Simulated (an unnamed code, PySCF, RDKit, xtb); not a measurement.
# C16H11NS: which of the isomers drawn lies lowest?, part 2 of 3

Which of a sample of isomers of C16H11NS is the most stable in the gas at 298.15 K, and what are its properties? The sample is small against all isomers, and the most stable one of this formula need not be in it. One structure proposed beforehand is put among the starts (marked given), to see whether the search confirms or beats it.

xtb, the unnamed code and PySCF; isolated molecules. Earlier steps stand in the parts before.

### 6 Refinement at r2SCAN-D4/def2-SVP

3 candidates are relaxed at r2SCAN-D4/def2-SVP (chosen among the lowest in one piece, with other spins of them). The first, c939a:

Input file input.yaml:

```yaml
crystal:
  periodic: [false, false, false]
  atoms:
    - {symbol: C, position_ang: [-4.893480, 0.759600, 0.000000]}
    - {symbol: C, position_ang: [-3.925230, 1.759290, 0.000000]}
    - {symbol: C, position_ang: [-2.582830, 1.441090, 0.000000]}
    - {symbol: C, position_ang: [-2.191880, 0.105180, 0.000000]}
    - {symbol: C, position_ang: [-3.183160, -0.891050, 0.000000]}
    - {symbol: C, position_ang: [-4.531320, -0.573390, 0.000000]}
    - {symbol: C, position_ang: [-0.892340, -1.860930, 0.000000]}
    - {symbol: C, position_ang: [0.284430, -2.589610, 0.000000]}
    - {symbol: C, position_ang: [1.488230, -1.918160, 0.000000]}
    - {symbol: C, position_ang: [1.547170, -0.516100, 0.000000]}
    - {symbol: C, position_ang: [2.973920, 1.499240, 0.000000]}
    - {symbol: C, position_ang: [4.310950, 1.761930, 0.000000]}
    - {symbol: C, position_ang: [4.977130, 0.517490, 0.000000]}
    - {symbol: C, position_ang: [4.017390, -0.449810, 0.000000]}
    - {symbol: C, position_ang: [0.356560, 0.203250, 0.000000]}
    - {symbol: C, position_ang: [-0.865220, -0.457240, 0.000000]}
    - {symbol: "N", position_ang: [2.781060, 0.142130, 0.000000]}
    - {symbol: S, position_ang: [-2.515590, -2.509050, 0.000000]}
    - {symbol: H, position_ang: [-5.939200, 1.027690, 0.000000]}
    - {symbol: H, position_ang: [-4.230370, 2.794940, 0.000000]}
    - {symbol: H, position_ang: [-1.835720, 2.220330, 0.000000]}
    - {symbol: H, position_ang: [-5.275290, -1.354770, 0.000000]}
    - {symbol: H, position_ang: [0.259460, -3.668010, 0.000000]}
    - {symbol: H, position_ang: [2.394230, -2.499990, 0.000000]}
    - {symbol: H, position_ang: [2.162270, 2.196490, 0.000000]}
    - {symbol: H, position_ang: [4.767280, 2.731980, 0.000000]}
    - {symbol: H, position_ang: [6.037360, 0.359060, 0.000000]}
    - {symbol: H, position_ang: [4.148460, -1.511720, 0.000000]}
    - {symbol: H, position_ang: [0.355720, 1.280110, 0.000000]}
basis:
  gaussian:
    orbitals: def2-SVP
hamiltonian:
  xc: {name: r2SCAN}
  dispersion: d4
scf:
  lower_state_search: off
relax:
  f_tol: 0.006
```

Command:

```bash
dft run input.yaml --threads 8 --pin off --max-ram 13920MiB --events-out events.jsonl --progress --plain --runs-dir runs
```

Output, shortened:

```text
Warning: RAYON_NUM_THREADS=8 ignored (pool sized by the plan → 8); use --threads N
[...]
Functional definition: r2SCAN
  name "r2SCAN"
[...]
3543 factors; their error is unknown
[...]
mean field -29068.98878429 eV, -1068.2656341544 hartree, gradient 7.9e-6 eV, S^2 0.000000; 0 other end points of the search recorded, 0 dependent functions left out
[...]
reference -29068.98880012 eV, -1068.2656347360 hartree; 65, 65 occupied and 246, 246 virtual orbitals, 3543 factors
[...]
Atom 25 at     4.799750     2.767679     0.000000 Å, force    -0.000322    -0.000502     0.000000 eV/Å
Atom 26 at     6.094191     0.350247     0.000000 Å, force    -0.000655     0.000035    -0.000000 eV/Å
Atom 27 at     4.161791    -1.540456     0.000000 Å, force    -0.000465    -0.000032    -0.000000 eV/Å
Atom 28 at     0.369552     1.296909    -0.000000 Å, force    -0.000777    -0.000344    -0.000000 eV/Å
Dipole moment:    -0.184472     0.022888     0.000000 e Å
Checks for a lower state left out: stability, starts, cluster_reference, orbital_swaps, neighbouring_geometries, increment
```

It took 33 s on 8 threads of Arm Neoverse V2, shared host; peak memory 0.75 GiB.

Energy change by step (eV): 0.0000, -0.1265, -0.1379, -0.1381, -0.1382.

After the run. Some bond lengths: C1–C2 1.406 Å, C2–C3 1.392 Å, C3–C4 1.405 Å, C4–C5 1.419 Å, C1–C6 1.394 Å, C5–C6 1.399 Å, C7–C8 1.397 Å, C8–C9 1.391 Å, C9–C10 1.414 Å, C11–C12 1.378 Å, C12–C13 1.425 Å, C13–C14 1.378 Å, C10–C15 1.400 Å, C4–C16 1.451 Å, C7–C16 1.416 Å, C15–C16 1.402 Å. Some angles: C1–C2–C3 120.5°, C2–C1–C6 120.9°, C2–C3–C4 119.8°, C3–C4–C5 118.8°, C3–C4–C16 129.3°, C5–C4–C16 111.8°, C4–C5–C6 121.6°, C4–C5–S18 112.5°, C6–C5–S18 125.9°, C1–C6–C5 118.4°.

### 7 The relaxed candidates

```csv
label,spin,r2SCAN-D4/def2-SVP (kcal/mol),"r2SCAN-D4/def2-SVP, relaxed (kcal/mol)",time
c939a,singlet,0.0,0.0,33 s
c354a,singlet,52.8,51.9,2.3 min
c939at,triplet,73.1,65.8,6.6 min
```

c939a: Some bond lengths: C1–C2 1.406 Å, C2–C3 1.392 Å, C3–C4 1.405 Å, C4–C5 1.419 Å, C1–C6 1.394 Å, C5–C6 1.399 Å, C7–C8 1.397 Å, C8–C9 1.391 Å, C9–C10 1.414 Å, C11–C12 1.378 Å, C12–C13 1.425 Å, C13–C14 1.378 Å, C10–C15 1.400 Å, C4–C16 1.451 Å, C7–C16 1.416 Å, C15–C16 1.402 Å. Some angles: C1–C2–C3 120.5°, C2–C1–C6 120.9°, C2–C3–C4 119.8°, C3–C4–C5 118.8°, C3–C4–C16 129.3°, C5–C4–C16 111.8°, C4–C5–C6 121.6°, C4–C5–S18 112.5°, C6–C5–S18 125.9°, C1–C6–C5 118.4°.

c354a: Some bond lengths: C1–C2 1.335 Å, C2–C3 1.477 Å, C3–C4 1.364 Å, C5–C6 1.416 Å, C6–C7 1.390 Å, C7–C8 1.400 Å, C9–C10 1.400 Å, C10–C11 1.394 Å, C11–C12 1.406 Å, C12–C13 1.392 Å, C9–C14 1.419 Å, C13–C14 1.405 Å, C8–C15 1.417 Å, C14–C15 1.450 Å, C5–C16 1.401 Å, C15–C16 1.404 Å. Some angles: C1–C2–C3 139.1°, C1–C2–N17 131.5°, C3–C2–N17 89.3°, C2–C3–C4 88.3°, C3–C4–N17 95.5°, C5–C6–C7 121.0°, C6–C5–C16 119.7°, C6–C5–N17 119.0°, C16–C5–N17 121.3°, C6–C7–C8 119.0°.

c939at: Some bond lengths: C1–C2 1.393 Å, C2–C3 1.402 Å, C3–C4 1.433 Å, C4–C5 1.433 Å, C1–C6 1.440 Å, C5–C6 1.373 Å, C7–C8 1.383 Å, C8–C9 1.405 Å, C9–C10 1.460 Å, C11–C12 1.374 Å, C12–C13 1.432 Å, C13–C14 1.373 Å, C10–C15 1.382 Å, C4–C16 1.405 Å, C7–C16 1.479 Å, C15–C16 1.425 Å. Some angles: C1–C2–C3 121.3°, C2–C1–C6 120.0°, C2–C3–C4 119.8°, C3–C4–C5 117.4°, C3–C4–C16 129.7°, C5–C4–C16 112.9°, C4–C5–C6 123.0°, C4–C5–S18 111.3°, C6–C5–S18 125.7°, C1–C6–C5 118.4°.

### 8 Are they minima? Harmonic frequencies

The lowest few in one piece go on as finalists. In this search the thermal terms come from GFN2-xTB at its own nearest minimum. The first, c939a:

Input file start.xyz:

```xyz
29
c939a
C     -4.933279     0.765086     0.000000
C     -3.956720     1.776952     0.000000
C     -2.602443     1.453340     0.000000
C     -2.206735     0.105050     0.000000
C     -3.206674    -0.901692     0.000000
C     -4.568786    -0.580854     0.000000
C     -0.899322    -1.876444     0.000000
C      0.289657    -2.610494     0.000000
C      1.505164    -1.933545     0.000000
C      1.557489    -0.520874     0.000000
C      2.992645     1.517697     0.000000
C      4.345794     1.777643     0.000000
C      5.018592     0.521331     0.000000
C      4.052152    -0.460719     0.000000
C      0.361804     0.206755     0.000000
C     -0.871055    -0.460773     0.000000
N      2.805758     0.145081     0.000000
S     -2.530108    -2.520696     0.000000
H     -5.993357     1.034152     0.000000
H     -4.264474     2.826086     0.000000
H     -1.847079     2.244789     0.000000
H     -5.328745    -1.366760     0.000000
H      0.275947    -3.703390     0.000000
H      2.424242    -2.519104     0.000000
H      2.154237     2.206976     0.000000
H      4.799750     2.767679     0.000000
H      6.094191     0.350247     0.000000
H      4.161791    -1.540456     0.000000
H      0.369552     1.296909     0.000000
```

Command:

```bash
xtb start.xyz --gfn 2 --ohess tight
```

Output, shortened:

```text
[...]
         ::                     SUMMARY                     ::
         :::::::::::::::::::::::::::::::::::::::::::::::::::::
         :: total energy             -46.053341391517 Eh    ::
         :: gradient norm              0.000096003187 Eh/a0 ::
         :: HOMO-LUMO gap              2.881721645143 eV    ::
         ::.................................................::
         :: SCC energy               -46.876819029071 Eh    ::
         :: -> isotropic ES            0.003450659240 Eh    ::
         :: -> anisotropic ES          0.005501454693 Eh    ::
         :: -> anisotropic XC          0.024911723468 Eh    ::
         :: -> dispersion             -0.035049730347 Eh    ::
         :: repulsion energy           0.823477637554 Eh    ::
         :: add. restraining           0.000000000000 Eh    ::
         :: total charge              -0.000000000000 e     ::
         :::::::::::::::::::::::::::::::::::::::::::::::::::::
[...]
          | TOTAL ENERGY              -46.053341391520 Eh   |
          | TOTAL ENTHALPY            -45.821964242525 Eh   |
          | TOTAL FREE ENERGY         -45.875105819587 Eh   |
          | GRADIENT NORM               0.000095945237 Eh/α |
[...]
```

### 9 Zero-point energy and free-energy terms

As xtb prints them, at 298.15 K, with its own treatment of low modes:

```csv
label,SMILES,spin,lowest mode (cm⁻¹),zero-point (kcal/mol),G − E (kcal/mol)
c939a,c1ccc2c(c1)sc1ccc(-n3cccc3)cc12,singlet,70i,136.5,111.8
c354a,C=C1C=CN1c1ccc2sc3ccccc3c2c1,singlet,26,134.3,108.3
c939at,c1ccc2c(c1)sc1ccc(-n3cccc3)cc12,triplet,65i,133.4,108.3
```

c939a, c939at keep an imaginary mode, so the thermal terms were not taken at a true minimum.

### 10 Energies at the top level

Each finalist gets a single point at PBE0-D4/def2-TZVP.

c939a, PBE0-D4/def2-TZVP:

Input file input.yaml:

```yaml
basis:
  gaussian:
    orbitals: def2-TZVP
crystal:
  periodic: [false, false, false]
  atoms:
    - {symbol: C, position_ang: [-4.933279, 0.765086, 0.000000]}
    - {symbol: C, position_ang: [-3.956720, 1.776952, 0.000000]}
    - {symbol: C, position_ang: [-2.602443, 1.453340, 0.000000]}
    - {symbol: C, position_ang: [-2.206735, 0.105050, -0.000000]}
    - {symbol: C, position_ang: [-3.206674, -0.901692, -0.000000]}
    - {symbol: C, position_ang: [-4.568786, -0.580854, 0.000000]}
    - {symbol: C, position_ang: [-0.899322, -1.876444, -0.000000]}
    - {symbol: C, position_ang: [0.289657, -2.610494, -0.000000]}
    - {symbol: C, position_ang: [1.505164, -1.933545, -0.000000]}
    - {symbol: C, position_ang: [1.557489, -0.520874, -0.000000]}
    - {symbol: C, position_ang: [2.992645, 1.517697, -0.000000]}
    - {symbol: C, position_ang: [4.345794, 1.777643, 0.000000]}
    - {symbol: C, position_ang: [5.018592, 0.521331, 0.000000]}
    - {symbol: C, position_ang: [4.052152, -0.460719, 0.000000]}
    - {symbol: C, position_ang: [0.361804, 0.206755, -0.000000]}
    - {symbol: C, position_ang: [-0.871055, -0.460773, -0.000000]}
    - {symbol: "N", position_ang: [2.805758, 0.145081, -0.000000]}
    - {symbol: S, position_ang: [-2.530108, -2.520696, 0.000000]}
    - {symbol: H, position_ang: [-5.993357, 1.034152, 0.000000]}
    - {symbol: H, position_ang: [-4.264474, 2.826086, 0.000000]}
    - {symbol: H, position_ang: [-1.847079, 2.244789, 0.000000]}
    - {symbol: H, position_ang: [-5.328745, -1.366760, 0.000000]}
    - {symbol: H, position_ang: [0.275947, -3.703390, 0.000000]}
    - {symbol: H, position_ang: [2.424242, -2.519104, -0.000000]}
    - {symbol: H, position_ang: [2.154237, 2.206976, -0.000000]}
    - {symbol: H, position_ang: [4.799750, 2.767679, 0.000000]}
    - {symbol: H, position_ang: [6.094191, 0.350247, 0.000000]}
    - {symbol: H, position_ang: [4.161791, -1.540456, 0.000000]}
    - {symbol: H, position_ang: [0.369552, 1.296909, -0.000000]}
hamiltonian:
  xc: {name: PBE0}
  dispersion: d4
magnetization:
  spin_polarized: false
```

Command:

```bash
dft run input.yaml --threads 8 --pin off --max-ram 13920MiB --events-out events.jsonl --progress --plain --runs-dir runs
```

Output, shortened:

```text
Warning: RAYON_NUM_THREADS=8 ignored (pool sized by the plan → 8); use --threads N
Functional definition: PBE0
  name "PBE0"
[...]
3790 factors; their error is unknown
[...]
mean field -29078.07622534 eV, -1068.5995914533 hartree, gradient 7.4e-5 eV, S^2 0.000000; 0 other end points of the search recorded, 0 dependent functions left out
reference -29078.07627475 eV, -1068.5995932691 hartree; 65, 65 occupied and 565, 565 virtual orbitals, 3790 factors
Total energy: -29079.10927324 eV, -1068.6375552635 hartree
```

It took 25 s on 8 threads of Arm Neoverse V2, shared host; peak memory 3.2 GiB.

### 11 c354a at PBE0-D4/def2-TZVP

Input file input.yaml:

```yaml
crystal:
  periodic: [false, false, false]
  atoms:
    - {symbol: C, position_ang: [-3.344943, -2.436754, -1.729451]}
    - {symbol: C, position_ang: [-2.103118, -2.879128, -1.520061]}
    - {symbol: C, position_ang: [-1.410424, -4.134998, -1.167530]}
    - {symbol: C, position_ang: [-0.253649, -3.420524, -1.062718]}
    - {symbol: C, position_ang: [-0.549446, -0.903032, -0.971455]}
    - {symbol: C, position_ang: [-1.166887, 0.216879, -1.579662]}
    - {symbol: C, position_ang: [-0.904722, 1.507770, -1.135199]}
    - {symbol: C, position_ang: [0.010799, 1.693008, -0.092428]}
    - {symbol: C, position_ang: [1.576592, 2.418204, 1.725917]}
    - {symbol: C, position_ang: [2.382313, 3.039257, 2.687139]}
    - {symbol: C, position_ang: [3.183871, 2.238397, 3.499871]}
    - {symbol: C, position_ang: [3.184105, 0.839203, 3.358026]}
    - {symbol: C, position_ang: [2.381373, 0.225092, 2.400219]}
    - {symbol: C, position_ang: [1.563345, 1.007832, 1.567667]}
    - {symbol: C, position_ang: [0.658503, 0.588903, 0.514547]}
    - {symbol: C, position_ang: [0.358583, -0.710847, 0.077334]}
    - {symbol: "N", position_ang: [-0.821813, -2.180650, -1.470264]}
    - {symbol: S, position_ang: [0.498262, 3.228491, 0.605502]}
    - {symbol: H, position_ang: [-4.178587, -3.140973, -1.690513]}
    - {symbol: H, position_ang: [-3.558742, -1.383938, -1.922598]}
    - {symbol: H, position_ang: [-1.689320, -5.185127, -1.143223]}
    - {symbol: H, position_ang: [0.798802, -3.603685, -0.834957]}
    - {symbol: H, position_ang: [-1.832949, 0.056618, -2.430603]}
    - {symbol: H, position_ang: [-1.391057, 2.362840, -1.612194]}
    - {symbol: H, position_ang: [2.382706, 4.126908, 2.798090]}
    - {symbol: H, position_ang: [3.819337, 2.707353, 4.256503]}
    - {symbol: H, position_ang: [3.820343, 0.229766, 4.005593]}
    - {symbol: H, position_ang: [2.385187, -0.863737, 2.293333]}
    - {symbol: H, position_ang: [0.819978, -1.573151, 0.565997]}
basis:
  gaussian:
    orbitals: def2-TZVP
hamiltonian:
  xc: pbe0
  dispersion: d4
```

Command:

```bash
dft run input.yaml --threads 8 --pin off --max-ram 13920MiB --events-out events.jsonl --progress --plain --runs-dir runs
```

Output, shortened:

```text
Warning: RAYON_NUM_THREADS=8 ignored (pool sized by the plan → 8); use --threads N
[... 2 set-up lines as earlier in the session ...]
[...]
3790 factors; their error is unknown
[...]
mean field -29075.88294160 eV, -1068.5189897625 hartree, gradient 5.0e-5 eV, S^2 0.000000; 0 other end points of the search recorded, 0 dependent functions left out
reference -29075.88299201 eV, -1068.5189916152 hartree; 65, 65 occupied and 565, 565 virtual orbitals, 3790 factors
Total energy: -29076.90699194 eV, -1068.5566229185 hartree
```

Run time: 25 s. Hardware: 8 threads of Arm Neoverse V2, shared host; peak memory 3.2 GiB.

### 12 The ranking

Energies in kcal/mol from c939a; G adds the thermal terms to the PBE0-D4/def2-TZVP energy. The columns left of the relaxed level are at the tight-binding geometries.

```csv
label,SMILES,spin,r2SCAN-D4/def2-SVP,"r2SCAN-D4/def2-SVP, relaxed",PBE0-D4/def2-TZVP,G,share at equilibrium
c939a,c1ccc2c(c1)sc1ccc(-n3cccc3)cc12,singlet,0.0,0.0,0.0,0.0,100.0 %
c354a,C=C1C=CN1c1ccc2sc3ccccc3c2c1,singlet,52.8,51.9,50.8,47.3,< 0.1 %
c939at,c1ccc2c(c1)sc1ccc(-n3cccc3)cc12,triplet,73.1,65.8,70.5,67.0,< 0.1 %
```

Lowest found: c939a, `c1ccc2c(c1)sc1ccc(-n3cccc3)cc12`, a singlet. Some bond lengths: C1–C2 1.406 Å, C2–C3 1.392 Å, C3–C4 1.405 Å, C4–C5 1.419 Å, C1–C6 1.394 Å, C5–C6 1.399 Å, C7–C8 1.397 Å, C8–C9 1.391 Å, C9–C10 1.414 Å, C11–C12 1.378 Å, C12–C13 1.425 Å, C13–C14 1.378 Å, C10–C15 1.400 Å, C4–C16 1.451 Å, C7–C16 1.416 Å, C15–C16 1.402 Å. Some angles: C1–C2–C3 120.5°, C2–C1–C6 120.9°, C2–C3–C4 119.8°, C3–C4–C5 118.8°, C3–C4–C16 129.3°, C5–C4–C16 111.8°, C4–C5–C6 121.6°, C4–C5–S18 112.5°, C6–C5–S18 125.9°, C1–C6–C5 118.4°.

```xyz
29

C    -4.9333    0.7651    0.0000
C    -3.9567    1.7770    0.0000
C    -2.6024    1.4533    0.0000
C    -2.2067    0.1051    0.0000
C    -3.2067   -0.9017    0.0000
C    -4.5688   -0.5809    0.0000
C    -0.8993   -1.8764    0.0000
C     0.2897   -2.6105    0.0000
C     1.5052   -1.9335    0.0000
C     1.5575   -0.5209    0.0000
C     2.9926    1.5177    0.0000
C     4.3458    1.7776    0.0000
C     5.0186    0.5213    0.0000
C     4.0522   -0.4607    0.0000
C     0.3618    0.2068    0.0000
C    -0.8711   -0.4608    0.0000
N     2.8058    0.1451    0.0000
S    -2.5301   -2.5207    0.0000
H    -5.9934    1.0342    0.0000
H    -4.2645    2.8261    0.0000
H    -1.8471    2.2448    0.0000
H    -5.3287   -1.3668    0.0000
H     0.2759   -3.7034    0.0000
H     2.4242   -2.5191    0.0000
H     2.1542    2.2070    0.0000
H     4.7998    2.7677    0.0000
H     6.0942    0.3502    0.0000
H     4.1618   -1.5405    0.0000
H     0.3696    1.2969    0.0000
```

[end of part 2 of 3]
